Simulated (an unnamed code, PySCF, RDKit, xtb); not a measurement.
# C2LiOS+: a search for the lowest isomer, part 2 of 2

Only the formula C2LiOS+ is given (charge +1). Aim: find the structure of lowest free energy at 298.15 K, then its properties.

xtb, the unnamed code and PySCF; isolated molecules. The steps go on from the part before.

### Step 12. Density, orbitals and dipole (PBE0/def2-TZVPD)

input.yaml reads:

```yaml
crystal:
  periodic: [false, false, false]
  atoms:
    - {symbol: C, position_ang: [0.000000, 0.000000, -1.286097]}
    - {symbol: C, position_ang: [0.000000, 0.000000, -0.011305]}
    - {symbol: Li, position_ang: [0.000000, 0.000000, 2.967354]}
    - {symbol: O, position_ang: [0.000000, 0.000000, 1.187558]}
    - {symbol: S, position_ang: [0.000000, 0.000000, -2.857510]}
basis:
  gaussian: {orbitals: def2-TZVPD}
magnetization: {spin_polarized: true, initial_magnetization: 2}
output: {forces: true, orbitals: {seedname: orbitals}}
total_charge: 1
hamiltonian: {xc: pbe0}
```

Run with:

```console
$ dft run input.yaml --threads 1 --pin off --max-ram 2610MiB --events-out events.jsonl --progress --plain --runs-dir runs
```

What it wrote, shortened:

```text
Warning: RAYON_NUM_THREADS=1 ignored (pool sized by the plan → 1); use --threads N
Functional definition: PBE0
  name "PBE0"
[...]
1012 factors; their error is unknown
[...]
mean field -15146.61168301 eV, -556.6277126084 hartree, gradient 3.2e-5 eV, S^2 2.021424; 0 other end points of the search recorded, 0 dependent functions left out
[...]
reference -15146.61172184 eV, -556.6277140356 hartree; 20, 18 occupied and 157, 159 virtual orbitals, 1012 factors
Total energy: -15146.61172184 eV, -556.6277140356 hartree
Atom 0 at     0.000000     0.000000    -1.286097 Å, force    -0.000000    -0.000000     0.122535 eV/Å
Atom 1 at     0.000000     0.000000    -0.011305 Å, force    -0.000000     0.000000    -0.244435 eV/Å
Atom 2 at     0.000000     0.000000     2.967354 Å, force     0.000000    -0.000000     0.022527 eV/Å
Atom 3 at     0.000000     0.000000     1.187558 Å, force    -0.000000     0.000000    -0.471058 eV/Å
Atom 4 at     0.000000     0.000000    -2.857510 Å, force     0.000000    -0.000000     0.570430 eV/Å
Dipole moment:    -0.000000    -0.000000     2.420192 e Å
```

It took 13 s on 1 thread of Arm Neoverse V1, shared host; peak memory 0.41 GiB.

### Step 13. Frequencies after a tight-binding relaxation (GFN2-xTB)

start.xyz reads:

```xyz
5
c026at
C      0.000000     0.000000    -1.286097
C      0.000000     0.000000    -0.011305
Li     0.000000     0.000000     2.967354
O      0.000000     0.000000     1.187558
S      0.000000     0.000000    -2.857510
```

Run with:

```console
$ xtb start.xyz --gfn 2 --ohess tight --chrg 1 --uhf 2
```

What it wrote, shortened:

```text
* xtb version 6.7.1
[...]
          :  # basis functions                  26          :
[...]
          :  # electrons                        20          :
[...]
          :  Hamiltonian                  GFN2-xTB          :
[...]
          :  net charge                          1          :
          :  unpaired electrons                  2          :
[...]
   *** convergence criteria satisfied after 11 iterations ***
[...]
   *** GEOMETRY OPTIMIZATION CONVERGED AFTER 7 ITERATIONS ***
[...]
   *** convergence criteria satisfied after 3 iterations ***
[...]
         ::                     SUMMARY                     ::
         :::::::::::::::::::::::::::::::::::::::::::::::::::::
         :: total energy             -11.398528436616 Eh    ::
         :: gradient norm              0.000330357684 Eh/a0 ::
         :: HOMO-LUMO gap              2.601115874077 eV    ::
         ::.................................................::
         :: SCC energy               -11.557073496190 Eh    ::
         :: -> isotropic ES            0.130924380340 Eh    ::
         :: -> anisotropic ES         -0.002774202571 Eh    ::
         :: -> anisotropic XC          0.002802053851 Eh    ::
         :: -> dispersion             -0.002518946349 Eh    ::
         :: repulsion energy           0.158545059574 Eh    ::
         :: add. restraining           0.000000000000 Eh    ::
         :: total charge               1.000000000000 e     ::
         :::::::::::::::::::::::::::::::::::::::::::::::::::::
[...]
        11        1.0000           -0.5297406             -14.4150 (HOMO)
        12                         -0.4341514             -11.8139 (LUMO)
[...]
     #   Z          covCN         q      C6AA      α(0)
     1   6          1.957    -0.039    32.108     9.151
     2   6          1.929     0.242    25.484     8.152
     3   3          0.740     0.781    39.053    20.318
     4   8          1.518    -0.299    19.097     5.894
     5  16          0.991     0.315   127.109    19.069
[...]
          | TOTAL ENERGY              -11.398528436617 Eh   |
          | TOTAL ENTHALPY            -11.377342616291 Eh   |
          | TOTAL FREE ENERGY         -11.411147167097 Eh   |
          | GRADIENT NORM               0.000330080993 Eh/α |
[...]
```

### Step 14. Electronic excitations (TD-B3LYP/def2-SVPD)

job.py reads:

```python
# [Li][O][C+]=C=S
from pyscf import gto, dft, tdscf

mol = gto.M(
    atom=[
    ('C', (0.000000, 0.000000, -1.286097)),
    ('C', (0.000000, 0.000000, -0.011305)),
    ('Li', (0.000000, 0.000000, 2.967354)),
    ('O', (0.000000, 0.000000, 1.187558)),
    ('S', (0.000000, 0.000000, -2.857510)),
],
    charge=1,
    verbose=3,
    spin=2,
    basis='def2-svpd',
    max_memory=1860,
)

calc0 = dft.UKS(mol)
calc0.xc = 'b3lyp'
calc0 = calc0.density_fit(auxbasis='def2-universal-jkfit')
calc0.max_cycle = 100
calc0.grids.level = 2
calc0.kernel()
if not calc0.converged:
    calc0 = calc0.newton().run(calc0.mo_coeff, calc0.mo_occ)

e_final = calc0.e_tot
print('E = %.10f Eh' % e_final)

td = tdscf.TDA(calc0)
td.nstates = 5
td.kernel()
td.analyze()
roots = td.e * 27.211386
osc = td.oscillator_strength()
print('state   eV      nm      f')
for i, (w, f) in enumerate(zip(roots, osc), 1):
    print('%3d %9.4f %8.1f %9.5f' % (i, w, 1239.842 / w, f))
```

Run with:

```console
$ OMP_NUM_THREADS=1 python job.py
```

What it wrote:

```text
WARN: HOMO -0.224832510777503 >= LUMO -0.224832510777505

converged SCF energy = -556.676301892195  <S^2> = 2.0141404  2S+1 = 3.0094122
E = -556.6763018922 Eh
Excitation energies (eV)
[3.29306404 3.29306488 3.41842246 4.65346402 4.94396036]

** Excitation energies and oscillator strengths **
state   eV      nm      f
  1    3.2931    376.5   0.00000
  2    3.2931    376.5   0.00000
  3    3.4184    362.7   0.00000
  4    4.6535    266.4   0.08660
  5    4.9440    250.8   0.00080
```

The roots found:

```tsv
excited state	energy (eV)	strength
1	3.293	0.0000
2	3.293	0.0000
3	3.418	0.0000
4	4.653	0.0866
5	4.944	0.0008
```

### Step 15. One electron fewer at the same geometry (PBE0/def2-TZVPD)

Changes to input.yaml since step 12:

```diff
@@ -9,6 +9,9 @@
 basis:
-  gaussian: {orbitals: def2-TZVPD}
-magnetization: {spin_polarized: true, initial_magnetization: 2}
-output: {forces: true, orbitals: {seedname: orbitals}}
-total_charge: 1
-hamiltonian: {xc: pbe0}
+  gaussian:
+    orbitals: def2-TZVPD
+total_charge: 2
+magnetization:
+  spin_polarized: true
+  initial_magnetization: 1
+hamiltonian:
+  xc: {name: PBE0}
```

Run with:

```console
$ dft run input.yaml --threads 1 --pin off --max-ram 2610MiB --events-out events.jsonl --progress --plain --runs-dir runs
```

What it wrote:

```text
Warning: RAYON_NUM_THREADS=1 ignored (pool sized by the plan → 1); use --threads N
[... 2 set-up lines as earlier in the session ...]
  parameter a = 0.25
  parameter kappa = 0.804
  parameter beta = 0.06672455060314922
  exchange = (1 - a)*pbe_x(kappa = kappa, mu = beta*pi^2/3) + a*exact_x
  correlation = pbe_c(beta = beta)
1012 factors; their error is unknown
mean field evaluation 1: about -15094.7256 eV, gradient 8.8e1 eV
mean field evaluation 2: about -14542.0838 eV, gradient 2.5e2 eV
mean field evaluation 4: about -15119.6288 eV, gradient 5.8e1 eV
mean field evaluation 8: about -15132.8405 eV, gradient 1.9e-1 eV
mean field evaluation 16: about -15132.8880 eV, gradient 6.6e-3 eV
mean field evaluation 32: about -15132.0713 eV, gradient 4.4e0 eV
mean field -15132.88801342 eV, -556.1233770532 hartree, gradient 3.6e-5 eV, S^2 0.768700; 2 other end points of the search recorded, 0 dependent functions left out
reference -15132.88804012 eV, -556.1233780346 hartree; 19, 18 occupied and 158, 159 virtual orbitals, 1012 factors
Total energy: -15132.88804012 eV, -556.1233780346 hartree
```

Wall time 26 s (1 thread of Arm Neoverse V1, shared host); peak memory 0.57 GiB.

Difference from the parent: 13.72 eV. Only this spin of the product was run; a higher spin can lie lower.

### Step 16. One electron more at the same geometry (PBE0/def2-TZVPD)

input.yaml reads:

```yaml
crystal:
  periodic: [false, false, false]
  atoms:
    - symbol: C
      position_ang: [0.000000, 0.000000, -1.286097]
    - symbol: C
      position_ang: [0.000000, 0.000000, -0.011305]
    - symbol: Li
      position_ang: [0.000000, 0.000000, 2.967354]
    - symbol: O
      position_ang: [0.000000, 0.000000, 1.187558]
    - symbol: S
      position_ang: [0.000000, 0.000000, -2.857510]
basis:
  gaussian: {orbitals: def2-TZVPD}
magnetization: {spin_polarized: true, initial_magnetization: 1}
hamiltonian: {xc: {name: PBE0}}
scf: {lower_state_search: "off"}
```

Run with:

```console
$ dft run input.yaml --threads 1 --pin off --max-ram 2610MiB --events-out events.jsonl --progress --plain --runs-dir runs
```

What it wrote, shortened:

```text
Warning: RAYON_NUM_THREADS=1 ignored (pool sized by the plan → 1); use --threads N
[... 2 set-up lines as earlier in the session ...]
[...]
1012 factors; their error is unknown
[...]
mean field -15152.58371713 eV, -556.8471808144 hartree, gradient 3.6e-6 eV, S^2 0.758993; 0 other end points of the search recorded, 0 dependent functions left out
reference -15152.58376401 eV, -556.8471825370 hartree; 20, 19 occupied and 157, 158 virtual orbitals, 1012 factors
Total energy: -15152.58376401 eV, -556.8471825370 hartree
Checks for a lower state left out: stability, starts, cluster_reference, orbital_swaps, neighbouring_geometries, increment
```

It took 7.8 s on 1 thread of Arm Neoverse V1, shared host.

Parent less the species with the added electron: 5.97 eV.

### Step 17. The singlet at the same geometry (PBE0/def2-TZVPD)

input.yaml reads:

```yaml
basis:
  gaussian:
    orbitals: def2-TZVPD
crystal:
  periodic: [false, false, false]
  atoms:
    - {symbol: C, position_ang: [0.000000, 0.000000, -1.286097]}
    - {symbol: C, position_ang: [0.000000, 0.000000, -0.011305]}
    - {symbol: Li, position_ang: [0.000000, 0.000000, 2.967354]}
    - {symbol: O, position_ang: [0.000000, 0.000000, 1.187558]}
    - {symbol: S, position_ang: [0.000000, 0.000000, -2.857510]}
total_charge: 1
hamiltonian:
  xc: {name: PBE0}
```

Run with:

```console
$ dft run input.yaml --threads 1 --pin off --max-ram 2610MiB --events-out events.jsonl --progress --plain --runs-dir runs
```

What it wrote, shortened:

```text
Warning: RAYON_NUM_THREADS=1 ignored (pool sized by the plan → 1); use --threads N
[... 7 set-up lines as earlier in the session ...]
1012 factors; their error is unknown
mean field evaluation 1: about -15124.8829 eV, gradient 9.6e1 eV
mean field evaluation 2: about -14944.7355 eV, gradient 2.4e2 eV
mean field evaluation 4: about -15139.9427 eV, gradient 5.4e1 eV
mean field evaluation 8: about -15145.7010 eV, gradient 2.0e-1 eV
mean field evaluation 16: about -15145.7466 eV, gradient 2.0e-4 eV
mean field -15145.74664000 eV, -556.5959228644 hartree, gradient 3.3e-5 eV, S^2 0.000000; 0 other end points of the search recorded, 0 dependent functions left out
reference -15145.74667889 eV, -556.5959242935 hartree; 19, 19 occupied and 158, 158 virtual orbitals, 1012 factors
Total energy: -15145.74667889 eV, -556.5959242935 hartree
```

Run time: 6.6 s. Hardware: 1 thread of Arm Neoverse V1, shared host.

It lies 0.87 eV above the triplet.

### Step 18. Stability of the SCF solution (PBE0/def2-SVP)

calc.py reads:

```python
from pyscf import gto, dft

molecule = gto.Mole()
molecule.atom = [
    ('C', (0.000000, 0.000000, -1.286097)),
    ('C', (0.000000, 0.000000, -0.011305)),
    ('Li', (0.000000, 0.000000, 2.967354)),
    ('O', (0.000000, 0.000000, 1.187558)),
    ('S', (0.000000, 0.000000, -2.857510)),
]
molecule.basis = 'def2-svp'
molecule.verbose = 3
molecule.charge = 1
molecule.max_memory = 1860
molecule.spin = 2
molecule.build()

calc0 = dft.UKS(molecule, xc='pbe0')
calc0 = calc0.density_fit(auxbasis='def2-universal-jkfit')
calc0.grids.level = 3
calc0.max_cycle = 100
calc0.kernel()
if not calc0.converged:
    calc0 = calc0.newton().run(calc0.mo_coeff, calc0.mo_occ)

e_tot = calc0.e_tot
print('Final energy', e_tot)
mo_i, mo_e, stable_i, stable_e = calc0.stability(internal=True, external=True, return_status=True)
print('stable: internal', stable_i, 'external', stable_e)
```

Run with:

```console
$ OMP_NUM_THREADS=1 python calc.py
```

What it wrote:

```text
WARN: HOMO -0.223226834565561 >= LUMO -0.223226834565563

converged SCF energy = -556.315726526463  <S^2> = 2.0177268  2S+1 = 3.0117947
Final energy -556.3157265264629
<class 'pyscf.df.df_jk.DFUKS'> wavefunction is stable in the internal stability analysis
<class 'pyscf.df.df_jk.DFUKS'> wavefunction is stable in the real -> complex stability analysis
<class 'pyscf.df.df_jk.DFUKS'> wavefunction has an UHF/UKS -> GHF/GKS instability
stable: internal True external False
```

The stability test raises a flag; for an open shell a flag towards a general spinor solution can be the free rotation of the spin.

### Step 19. Outcome

What follows sums up all 2 parts.

| quantity | value |
| --- | --- |
| lowest structure found | [Li][O][C+]=C=S, triplet, C∞v |
| next finalist | [Li][O][C+]=C=S, singlet, 12.5 kcal/mol higher in G |
| share at equilibrium, among the finalists | 100.0 % |
| funnel | 60 starts, 17 minima at GFN2-xTB, 7 screening runs, 3 relaxed, 3 ranked |
| harmonic wavenumbers, lowest and highest (PBE0-D3(BJ)/def2-SVP) | 92 and 2300 cm⁻¹ |
| rotational constants, same geometry | 0.05482 cm⁻¹ |
| HOMO energy (highest over α and β) (PBE0/def2-TZVPD) | -11.35 eV |
| LUMO energy (lowest over α and β) (PBE0/def2-TZVPD) | -8.10 eV |
| lowest excitation (TD-B3LYP/def2-SVPD) | 3.29 eV (f = 0.000) |
| vertical ionisation energy (to the doublet ion of charge +2) | 13.72 eV |
| vertical recombination energy (electron added) | 5.97 eV |
| vertical singlet less triplet | +0.87 eV |

The lowest structure found is `[Li][O][C+]=C=S`. Among the finalists first place is clear (12.5 kcal/mol); structures outside the list aren't covered. r2SCAN-D4/def2-SVP, PBE0-D3(BJ)/def2-SVP, HF/def2-TZVPP and MP2/def2-TZVPP already put its bonding pattern lowest among the structures in one piece. The closed-shell singlet of the same pattern is poorly described by one determinant, so the gap to it is too large. The stability test raises a flag; for an open shell a flag towards a general spinor solution can be the free rotation of the spin. The search is not exhaustive (a finite list of starts, one conformer a finalist), so a lower isomer can't be ruled out. Bonds to the alkali or alkaline-earth atom are largely ionic, and its place along soft bends is ill-defined.
